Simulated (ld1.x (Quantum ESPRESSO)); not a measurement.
**Probing ld1.x with odd inputs (Pa, ultrasoft)**

A potential is built and tested first. Its input is then changed in one place at a time, on purpose and often against sense, to learn how the program reacts.

The numbers are computed with ld1.x (Quantum ESPRESSO) 7.5 (PBE, scalar-relativistic, spin-unpolarised reference atom).

13 further runs of the same task are left out: 8 that didn't finish, 5 set aside as unsound or not needed.

### Step 1. The atom and the settings

The settings as typed:

```
element                 : protactinium (Pa, Z = 91)
type                    : ultrasoft
frozen core             : [Xe] 4f14 5d10
valence charge          : 13
reference configuration : 5f2 6s2 6p6 6d1 7s2 7p0
partial waves           : 6s (bound): rcut 1.90, rcutus 2.00 bohr; 7s (bound): rcut 1.90, rcutus 2.00 bohr; 6p (bound): rcut 2.40, rcutus 2.75 bohr; 7p (bound, empty): rcut 2.40, rcutus 2.75 bohr; 6d (bound): rcut 2.80, rcutus 3.60 bohr; 6d channel at 0.25 Ry: rcut 2.80, rcutus 3.60 bohr; 5f (bound): rcut 1.55, rcutus 1.80 bohr; 5f channel at 0.75 Ry: rcut 1.55, rcutus 1.80 bohr
local potential         : all-electron potential smoothed inside 2.20 bohr (lloc = -1)
core correction         : Bessel-smoothed model core inside 1.35 bohr
augmentation charge     : PSQ, radius 1.40 bohr
```

An earlier all-electron run gives the scale for the radii.

All-electron outer shells of the reference configuration (PBE, scalar-relativistic, ld1.x):

```csv
shell,level (eV),outermost node (bohr),outermost maximum (bohr)
5p,-196.92,0.41,0.71
5d,-93.11,0.43,0.82
6s,-45.67,0.80,1.39
6p,-22.40,0.91,1.65
7s,-4.16,1.79,3.54
6d,-2.37,1.10,2.46
5f,-2.35,0.45,1.11
7p,-1.16,2.27,5.02
```

### Step 2. The input that generates

Pa.in reads:

```
 &input
   title='Pa', zed=91., rel=1, dft='PBE', iswitch=3,
   config='[Rn] 5f2 6d1 7s2 7p0',
   nld=4, rlderiv=3.90, eminld=-5.0, emaxld=5.0, deld=0.02
 /
 &inputp
   pseudotype=3, tm=.true., lloc=-1, rcloc=2.20,
   nlcc=.true., new_core_ps=.true., rcore=1.35,
   which_augfun='PSQ', rmatch_augfun=1.40,
   file_pseudopw='Pa.UPF', file_wfcaegen='ae.wfc', file_wfcncgen='nc.wfc', file_beta='beta', file_chi='chi', file_wfcusgen='us.wfc'
 /
8
6S  1  0   2.00   0.00  1.90  2.00  0.0
7S  2  0   2.00   0.00  1.90  2.00  0.0
6P  2  1   6.00   0.00  2.40  2.75  0.0
7P  3  1   0.00   0.00  2.40  2.75  0.0
6D  3  2   1.00   0.00  2.80  3.60  0.0
6D  3  2   0.00   0.25  2.80  3.60  0.0
5F  4  3   2.00   0.00  1.55  1.80  0.0
5F  4  3   0.00   0.75  1.55  1.80  0.0
 &test
   configts(1)='5f2 6s2 6p6 6d1 7s2 7p0'
 /
```

On the command line:

```console
$ ld1.x < Pa.in > Pa.out
```

What the program wrote to Pa.out (without the banner and most projector matrices):

```text
     Program LD1 v.7.5
     --------------------------- All-electron run ----------------------------

     Pa
     scalar relativistic calculation

     atomic number is 91.00
     dft =PBE   lsd =0 sic =0 latt =0  beta=0.20 tr2=1.0E-14
     Exchange-correlation= PBE
                           (   1   4   3   4   0   0   0)
     mesh =1291 r(mesh) = 100.90107 a.u. xmin = -7.00 dx = 0.01250
     1 Ry =  13.60569312 eV, c = 137.03599908

     n l     nl                  e(Ry)          e(Ha)          e(eV)
     1 0     1S 1( 2.00)     -8309.3682     -4154.6841   -113054.7136
     2 0     2S 1( 2.00)     -1547.1086      -773.5543    -21049.4855
     2 1     2P 1( 6.00)     -1289.2158      -644.6079    -17540.6744
     3 0     3S 1( 2.00)      -389.0937      -194.5469     -5293.8897
     3 1     3P 1( 6.00)      -317.3391      -158.6695     -4317.6178
     4 0     4S 1( 2.00)       -98.3996       -49.1998     -1338.7954
     4 1     4P 1( 6.00)       -74.9632       -37.4816     -1019.9258
     3 2     3D 1(10.00)      -254.2546      -127.1273     -3459.3097
     5 0     5S 1( 2.00)       -21.6565       -10.8282      -294.6516
     5 1     5P 1( 6.00)       -14.4733        -7.2367      -196.9195
     4 2     4D 1(10.00)       -51.0837       -25.5419      -695.0297
     6 0     6S 1( 2.00)        -3.3570        -1.6785       -45.6739
     5 2     5D 1(10.00)        -6.8434        -3.4217       -93.1086
     4 3     4F 1(14.00)       -25.6422       -12.8211      -348.8803
     6 1     6P 1( 6.00)        -1.6463        -0.8231       -22.3986
     5 3     5F 1( 2.00)        -0.1726        -0.0863        -2.3489
     6 2     6D 1( 1.00)        -0.1739        -0.0869        -2.3655
     7 0     7S 1( 2.00)        -0.3059        -0.1529        -4.1615
     7 1     7P 1( 0.00)        -0.0856        -0.0428        -1.1643

     final scf error:  9.7E-15 reached in  32 iterations

     Etot =  -54411.832581 Ry,  -27205.916291 Ha, -740310.696359 eV

     Ekin =   63787.026326 Ry,   31893.513163 Ha,  867866.705417 eV
     Encl = -137565.747270 Ry,  -68782.873635 Ha,-1871677.341586 eV
     Eh   =   20292.241777 Ry,   10146.120889 Ha,  276090.014398 eV
     Exc  =    -925.353414 Ry,    -462.676707 Ha,  -12590.074588 eV

     normalization and overlap integrals

     s(1S/1S) =  1.000000  <r> =   0.0139  <r2> =    0.0003  r(max) =   0.0082
     s(2S/2S) =  1.000000  <r> =   0.0582  <r2> =    0.0040  r(max) =   0.0492
     s(2P/2P) =  1.000000  <r> =   0.0541  <r2> =    0.0036  r(max) =   0.0419
     s(3S/3S) =  1.000000  <r> =   0.1502  <r2> =    0.0258  r(max) =   0.1390
     s(3P/3P) =  1.000000  <r> =   0.1543  <r2> =    0.0276  r(max) =   0.1407
     s(4S/4S) =  1.000000  <r> =   0.3258  <r2> =    0.1197  r(max) =   0.3093
     s(4P/4P) =  1.000000  <r> =   0.3506  <r2> =    0.1395  r(max) =   0.3293
     s(3D/3D) =  1.000000  <r> =   0.1403  <r2> =    0.0230  r(max) =   0.1152
     s(5S/5S) =  1.000000  <r> =   0.6818  <r2> =    0.5194  r(max) =   0.6467
     s(5P/5P) =  1.000000  <r> =   0.7680  <r2> =    0.6617  r(max) =   0.7147
     s(4D/4D) =  1.000000  <r> =   0.3642  <r2> =    0.1526  r(max) =   0.3334
     s(6S/6S) =  1.000000  <r> =   1.5090  <r2> =    2.5431  r(max) =   1.3863
     s(5D/5D) =  1.000000  <r> =   0.9066  <r2> =    0.9337  r(max) =   0.8201
     s(4F/4F) =  1.000000  <r> =   0.3622  <r2> =    0.1539  r(max) =   0.2906
     s(6P/6P) =  1.000000  <r> =   1.8638  <r2> =    3.9117  r(max) =   1.6514
     s(5F/5F) =  1.000000  <r> =   1.6147  <r2> =    3.3747  r(max) =   1.1070
     s(6D/6D) =  1.000000  <r> =   3.3389  <r2> =   13.3847  r(max) =   2.4636
     s(7S/7S) =  1.000000  <r> =   4.1363  <r2> =   19.3408  r(max) =   3.5400
     s(7P/7P) =  1.000000  <r> =   6.1627  <r2> =   43.6164  r(max) =   5.0236

     ------------------------ End of All-electron run ------------------------

     --------------------- Generating US pseudopotential ---------------------

      Generating local potential from pseudized AE potential:
      Matching radius rcloc =   2.2000

      Local pseudo, rcloc= 2.202 Estimated cut-off energy=     5.20 Ry

      Computing core charge for nlcc:

       r > 1.35 : true rho core
      Core charge pseudized with two Bessel functions
      Integrated core pseudo-charge :  20.15
      Wfc-us  6S rcutus= 1.992  Estimated cut-off energy=    13.28 Ry
      Wfc-us  7S rcutus= 1.992  Estimated cut-off energy=    24.00 Ry
      Wfc-us  6P rcutus= 2.757  Estimated cut-off energy=    11.20 Ry
      Wfc-us  7P rcutus= 2.757  Estimated cut-off energy=    20.25 Ry
      Wfc-us  6D rcutus= 3.630  Estimated cut-off energy=     8.73 Ry
      Wfc-us  6D rcutus= 3.630  Estimated cut-off energy=    11.65 Ry
      Wfc-us  5F rcutus= 1.802  Estimated cut-off energy=    48.41 Ry
      Wfc-us  5F rcutus= 1.802  Estimated cut-off energy=    55.57 Ry

     Q pseudized with Bessel functions
     Expected ecutrho=     292.5991 due to l1=  2   l2=  3

     ------------------- End of pseudopotential generation -------------------

     [... the all-electron block is printed once more ...]


     Computing logarithmic derivative in   3.88806
     Computing logarithmic derivative in   3.88806
     Computing the partial wave expansion
     R is outside the sphere for l=    0 j= 0.00
     R is outside the sphere for l=    0 j= 0.00
     R is outside the sphere for l=    1 j= 0.00
     R is outside the sphere for l=    1 j= 0.00
     R is outside the sphere for l=    2 j= 0.00
     R is outside the sphere for l=    2 j= 0.00
     R is outside the sphere for l=    3 j= 0.00
     R is outside the sphere for l=    3 j= 0.00

     ---------------------- Testing the pseudopotential ----------------------

     Pa
     scalar relativistic calculation

     atomic number is 91.00   valence charge is 13.00
     dft =PBE   lsd =0 sic =0 latt =0  beta=0.20 tr2=1.0E-14
     mesh =1291 r(mesh) = 100.90107 xmin = -7.00 dx = 0.01250

     n l     nl             e AE (Ry)        e PS (Ry)    De AE-PS (Ry)
     4 3     5F   1( 2.00)       -0.17264       -0.17260       -0.00004
     1 0     6S   1( 2.00)       -3.35697       -3.35693       -0.00004
     2 1     6P   1( 6.00)       -1.64627       -1.64623       -0.00004
     3 2     6D   1( 1.00)       -0.17386       -0.17385       -0.00001
     2 0     7S   1( 2.00)       -0.30586       -0.30585       -0.00001
     3 1     7P   1( 0.00)       -0.08557       -0.08557       -0.00000

     eps = 6.3E-15  iter =  6

     Etot =  -54411.832581 Ry,  -27205.916291 Ha, -740310.696359 eV
     Etotps =  -134.603419 Ry,     -67.301709 Ha,   -1831.372810 eV

     Ekin =      29.565605 Ry,      14.782802 Ha,     402.260545 eV
     Encl =    -180.259457 Ry,     -90.129728 Ha,   -2452.554851 eV
     Ehrt =      71.783220 Ry,      35.891610 Ha,     976.660458 eV
     Ecxc =     -62.278598 Ry,     -31.139299 Ha,    -847.343489 eV
     (Ecc =     -47.360555 Ry,     -23.680277 Ha,    -644.373172 eV)
     Epseu=       6.585811 Ry,       3.292906 Ha,      89.604527 eV

     ---------------------- End of pseudopotential test ----------------------
```

Wall time 2.4 s (1 thread, shared host). This counts the later configuration tests of the new file too.

Partial waves on a coarse radial grid (AE all-electron, PS pseudo):

| r (bohr) | 5f AE | 5f PS |
| --- | --- | --- |
| 0.180 | -0.3460 | 0.0017 |
| 0.360 | -0.2317 | 0.0249 |
| 0.540 | 0.2390 | 0.1057 |
| 0.720 | 0.5977 | 0.2609 |
| 0.900 | 0.7783 | 0.4616 |
| 1.080 | 0.8326 | 0.6435 |
| 1.260 | 0.8165 | 0.7469 |
| 1.440 | 0.7660 | 0.7555 |
| 1.620 | 0.7007 | 0.7015 |
| 1.800 | 0.6314 | 0.6314 |
| 1.980 | 0.5638 | 0.5638 |
| 2.160 | 0.5009 | 0.5009 |
| 2.340 | 0.4439 | 0.4439 |
| 2.520 | 0.3933 | 0.3933 |
| 2.700 | 0.3486 | 0.3486 |
| 2.880 | 0.3096 | 0.3096 |
| 3.060 | 0.2755 | 0.2755 |
| 3.240 | 0.2457 | 0.2457 |
| 3.420 | 0.2197 | 0.2197 |
| 3.600 | 0.1969 | 0.1969 |
| 3.780 | 0.1768 | 0.1768 |
| 3.960 | 0.1591 | 0.1591 |
| 4.140 | 0.1433 | 0.1433 |
| 4.320 | 0.1293 | 0.1293 |
| 4.500 | 0.1168 | 0.1168 |
| 4.680 | 0.1056 | 0.1056 |

### Step 3. Transferability test

Pa.test.in reads:

```
 &input
   title='Pa', zed=91., rel=1, dft='PBE', iswitch=2,
   config='[Rn] 5f2 6d1 7s2 7p0'
 /
 &test
   file_pseudo='Pa.UPF', nconf=8,
   configts(1)='5f2 6s2 6p6 6d1 7s2 7p0',
   configts(2)='5f2 6s2 6p6 6d1 7s1 7p0',
   configts(3)='5f2 6s2 6p6 6d1 7s0 7p0',
   configts(4)='5f2 6s2 6p6 6d0 7s0 7p0',
   configts(5)='5f2 6s2 6p6 6d2 7s0 7p0',
   configts(6)='5f2 6s2 6p5 6d1 7s2 7p0',
   configts(7)='5f2 6s2 6p6 6d2 7s1 7p0',
   configts(8)='5f1 6s2 6p6 6d0 7s0 7p0'
 /
```

On the command line:

```console
$ ld1.x < Pa.test.in > Pa.test.out
```

Pa.test.out, the pseudopotential blocks:

```text
     ---------------------- Testing the pseudopotential ----------------------

     Pa
     scalar relativistic calculation

     atomic number is 91.00   valence charge is 13.00
     dft =PBE   lsd =0 sic =0 latt =0  beta=0.20 tr2=1.0E-14
     mesh =1291 r(mesh) = 100.90107 xmin = -7.00 dx = 0.01250

     n l     nl             e AE (Ry)        e PS (Ry)    De AE-PS (Ry)
     4 3     5F   1( 2.00)       -0.17264       -0.17260       -0.00004
     1 0     6S   1( 2.00)       -3.35697       -3.35693       -0.00004
     2 1     6P   1( 6.00)       -1.64627       -1.64623       -0.00004
     3 2     6D   1( 1.00)       -0.17386       -0.17385       -0.00001
     2 0     7S   1( 2.00)       -0.30586       -0.30585       -0.00001
     3 1     7P   1( 0.00)       -0.08557       -0.08557       -0.00000

     eps = 6.2E-15  iter =  6

     Etot =  -54411.832581 Ry,  -27205.916291 Ha, -740310.696359 eV
     Etotps =  -134.603419 Ry,     -67.301709 Ha,   -1831.372810 eV

     Ekin =      29.565605 Ry,      14.782802 Ha,     402.260545 eV
     Encl =    -180.259457 Ry,     -90.129728 Ha,   -2452.554851 eV
     Ehrt =      71.783220 Ry,      35.891610 Ha,     976.660458 eV
     Ecxc =     -62.278598 Ry,     -31.139299 Ha,    -847.343489 eV
     (Ecc =     -47.360555 Ry,     -23.680277 Ha,    -644.373172 eV)
     Epseu=       6.585811 Ry,       3.292906 Ha,      89.604527 eV

     ---------------------- End of pseudopotential test ----------------------

     ---------------------- Testing the pseudopotential ----------------------

     Pa
     [...]
     n l     nl             e AE (Ry)        e PS (Ry)    De AE-PS (Ry)
     4 3     5F   1( 2.00)       -0.60702       -0.60692       -0.00010
     1 0     6S   1( 2.00)       -3.79527       -3.79522       -0.00005
     2 1     6P   1( 6.00)       -2.08426       -2.08407       -0.00018
     3 2     6D   1( 1.00)       -0.57425       -0.57418       -0.00007
     2 0     7S   1( 1.00)       -0.67047       -0.67047        0.00000
     3 1     7P   1( 0.00)       -0.38894       -0.38893       -0.00001

     eps = 6.6E-15  iter = 22

     Etot =  -54411.348346 Ry,  -27205.674173 Ha, -740304.108003 eV
     Etotps =  -134.118927 Ry,     -67.059463 Ha,   -1824.780958 eV
     dEtot_ae =       0.484235 Ry
     dEtot_ps =       0.484492 Ry,   Delta E=      -0.000257 Ry

     [...]
     ---------------------- End of pseudopotential test ----------------------

     ---------------------- Testing the pseudopotential ----------------------

     Pa
     [...]
     n l     nl             e AE (Ry)        e PS (Ry)    De AE-PS (Ry)
     4 3     5F   1( 2.00)       -1.10799       -1.10791       -0.00009
     1 0     6S   1( 2.00)       -4.30228       -4.30234        0.00006
     2 1     6P   1( 6.00)       -2.58686       -2.58672       -0.00014
     3 2     6D   1( 1.00)       -1.02887       -1.02880       -0.00007
     2 0     7S   1( 0.00)       -1.07505       -1.07511        0.00006
     3 1     7P   1( 0.00)       -0.73429       -0.73428       -0.00001

     eps = 9.7E-15  iter = 15

     Etot =  -54410.479229 Ry,  -27205.239614 Ha, -740292.283059 eV
     Etotps =  -133.249382 Ry,     -66.624691 Ha,   -1812.950201 eV
     dEtot_ae =       1.353353 Ry
     dEtot_ps =       1.354037 Ry,   Delta E=      -0.000684 Ry

     [...]
     ---------------------- End of pseudopotential test ----------------------

     ---------------------- Testing the pseudopotential ----------------------

     Pa
     [...]
     n l     nl             e AE (Ry)        e PS (Ry)    De AE-PS (Ry)
     4 3     5F   1( 2.00)       -1.78363       -1.78256       -0.00107
     1 0     6S   1( 2.00)       -4.99001       -4.99038        0.00038
     2 1     6P   1( 6.00)       -3.25287       -3.25570        0.00283
     3 2     6D   1( 0.00)       -1.61067       -1.61165        0.00098
     2 0     7S   1( 0.00)       -1.57433       -1.57450        0.00017
     3 1     7P   1( 0.00)       -1.15509       -1.15556        0.00047

     eps = 1.9E-15  iter = 10

     Etot =  -54409.164568 Ry,  -27204.582284 Ha, -740274.396186 eV
     Etotps =  -131.933972 Ry,     -65.966986 Ha,   -1795.053139 eV
     dEtot_ae =       2.668014 Ry
     dEtot_ps =       2.669447 Ry,   Delta E=      -0.001433 Ry

     [...]
     ---------------------- End of pseudopotential test ----------------------
```

4 tests gave no usable energy difference (5f2 6s2 6p6 6d2 7s0 7p0; 5f2 6s2 6p5 6d1 7s2 7p0; 5f2 6s2 6p6 6d2 7s1 7p0; 5f1 6s2 6p6 6d0 7s0 7p0); the test run stopped with "negative rho".

The tests as a table, with energies relative to 5f2 6s2 6p6 6d1 7s2 7p0.

| valence configuration | charge | ΔE all-electron (eV) | error AE − PS (meV) |
| --- | --- | --- | --- |
| 5f2 6s2 6p6 6d1 7s1 7p0 | +1 | 6.588 | -3.5 |
| 5f2 6s2 6p6 6d1 7s0 7p0 | +2 | 18.413 | -9.3 |
| 5f2 6s2 6p6 6d0 7s0 7p0 | +3 | 36.300 | -19 |

[end of part 1 of 2]
